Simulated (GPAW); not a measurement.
HfGe:

```
Hf Ge
1.0
     3.93351    0.00000    0.00000
    -1.96675    3.40652    0.00000
     0.00000    0.00000    3.50962
Hf Ge
1 1
Direct
  0.00000 0.00000 0.50000
  0.33333 0.66667 0.50000
```

The cell was built by a generator and needn't be a form met in nature.

Base run:

* Program: GPAW 26.7.0
* Functional: LDA
* Potentials or basis: the program's PAW data sets (release 1.2.1) made for this functional
* Cutoff: 600 eV
* Basis: pw
* k mesh: 8 × 8 × 8
* Occupations: fermi-dirac, width 0.05 eV
* Spin: no spin polarisation
* Hubbard terms: Hf d U = 1 eV

Its results: band gap on the k mesh none (metal or under the smearing width); pressure 32.7 GPa.

Task: The run is repeated on the same cell with these changes: hubbard terms from Hf d U = 1 eV to Hf d U = 6 eV. What comes out?

Result: Band gap on the k mesh none (metal or under the smearing width); pressure 40.9 GPa.

Caveats: the pressure on the cell as given is tens of GPa; U without spin polarisation on a metal has little footing; the U is typed as a test and isn't derived for this compound.

Of two timed runs behind this (LDA+U single point; inputs of 2 atoms), the shorter took 25 s of wall time and the longer 31 s, on one thread of Arm Neoverse V1. The hosts were shared with other jobs, which can slow a run.
